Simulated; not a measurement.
**MnGa4: how settings move the results**

The task, for MnGa4: see how the k-point mesh shifted by half a step moves the results.

Method: DFT PBE, scalar-relativistic, plane waves, PAW.

1 further run of the same task is left out (set aside as unsound or not needed).

### 1 Starting point

The structure is cubic, space group Im-3m (No. 229). Conventional cell: a = 5.544 Å, b = 5.544 Å, c = 5.544 Å, α = 90.00°, β = 90.00°, γ = 90.00°. Mn (site symmetry m-3m) has 8 Ga at 2.40 Å as nearest neighbours. Around Ga (site symmetry -3m) lie 2 Mn at 2.40 Å.

Coordinates:

```
Mn Ga
1.0
    -2.77186    2.77186    2.77186
     2.77186   -2.77186    2.77186
     2.77186    2.77186   -2.77186
Mn Ga
1 4
Cartesian
  0.0000 0.0000 0.0000
  1.3859 1.3859 -1.3859
  1.3859 -1.3859 1.3859
  -1.3859 1.3859 1.3859
  1.3859 1.3859 1.3859
```

Source of the structure: the Materials Project (structure only). It is taken as it stands there.

### 2 The base run, which the others are set against

Input file input.yaml:

```yaml
crystal:
  lattice:
    - [-2.77186439, 2.77186439, 2.77186439]
    - [2.77186439, -2.77186439, 2.77186439]
    - [2.77186439, 2.77186439, -2.77186439]
  atoms:
    - { symbol: Mn, position: [0.0, 0.0, 0.0], spin: 0.63 }
    - { symbol: Ga, position: [0.0, 0.0, 0.5] }
    - { symbol: Ga, position: [0.0, 0.5, 0.0] }
    - { symbol: Ga, position: [0.5, 0.0, 0.0] }
    - { symbol: Ga, position: [0.5, 0.5, 0.5] }
basis:
  ecutwfc: 420
kpoints:
  mp_grid: { grid: [10, 10, 10] }
hamiltonian:
  xc: pbe
scf:
  occupations: { method: gaussian, width: 0.1 }
output:
  forces: true
  stress: true
  eigenvalues: true
  populations: true
magnetization:
  spin_polarized: true
```

Its results, from an earlier run: -3806.3477 eV/atom at zero smearing, pressure 2.78 GPa, largest force 0.000 eV/Å, no gap on the mesh, site moments Mn +0.63 μB, in 13 SCF cycles and 18 s.

### 3 K-point mesh shifted by half a step: 4×4×4

Input file input.yaml:

```yaml
crystal:
  lattice:
    - [-2.77186439, 2.77186439, 2.77186439]
    - [2.77186439, -2.77186439, 2.77186439]
    - [2.77186439, 2.77186439, -2.77186439]
  atoms:
    - { symbol: Mn, position: [0.0, 0.0, 0.0], spin: 0.69 }
    - { symbol: Ga, position: [0.0, 0.0, 0.5] }
    - { symbol: Ga, position: [0.0, 0.5, 0.0] }
    - { symbol: Ga, position: [0.5, 0.0, 0.0] }
    - { symbol: Ga, position: [0.5, 0.5, 0.5] }
basis:
  ecutwfc: 420
kpoints:
  mp_grid: { grid: [4, 4, 4], shift: [0.5, 0.5, 0.5] }
hamiltonian:
  xc: pbe
scf:
  occupations: { method: gaussian, width: 0.1 }
output:
  forces: true
  stress: true
  eigenvalues: true
  populations: true
magnetization:
  spin_polarized: true
```

Launch:

```
$ dft run input.yaml --threads 1 --pin off --max-ram 2560MiB --backend cpu --events-out ev --progress --plain --runs-dir out
```

### 4 K-point mesh shifted by half a step: 6×6×6

Changes to input.yaml since step 3:

```diff
@@ -14,3 +14,3 @@
 kpoints:
-  mp_grid: { grid: [4, 4, 4], shift: [0.5, 0.5, 0.5] }
+  mp_grid: { grid: [6, 6, 6], shift: [0.5, 0.5, 0.5] }
 hamiltonian:
```

### 5 K-point mesh shifted by half a step set to 8×8×8

Changes to input.yaml since step 4:

```diff
@@ -14,3 +14,3 @@
 kpoints:
-  mp_grid: { grid: [6, 6, 6], shift: [0.5, 0.5, 0.5] }
+  mp_grid: { grid: [8, 8, 8], shift: [0.5, 0.5, 0.5] }
 hamiltonian:
```

(Steps that only read results are left out.)

**Question.** What does this series show? Wanted: largest energy shift, k-point mesh shifted by half a step.

As calculated:

```
                                                 quantity                   value
largest energy shift, k-point mesh shifted by half a step  8.28 meV/atom at 4×4×4
```

In words: The densest shifted mesh lands 1.01 meV/atom from the base run. The cell's moment varies from 0.23 to 0.70 μB over the series.

Timing: 4 of the runs behind this (PBE single point; inputs of 5 atoms) took 2.8 to 36 s of wall time each, on one thread of Arm Neoverse V1 or Intel Xeon 6975P-C (Granite Rapids). The hosts were shared, so the times are rough. The program was a development build.
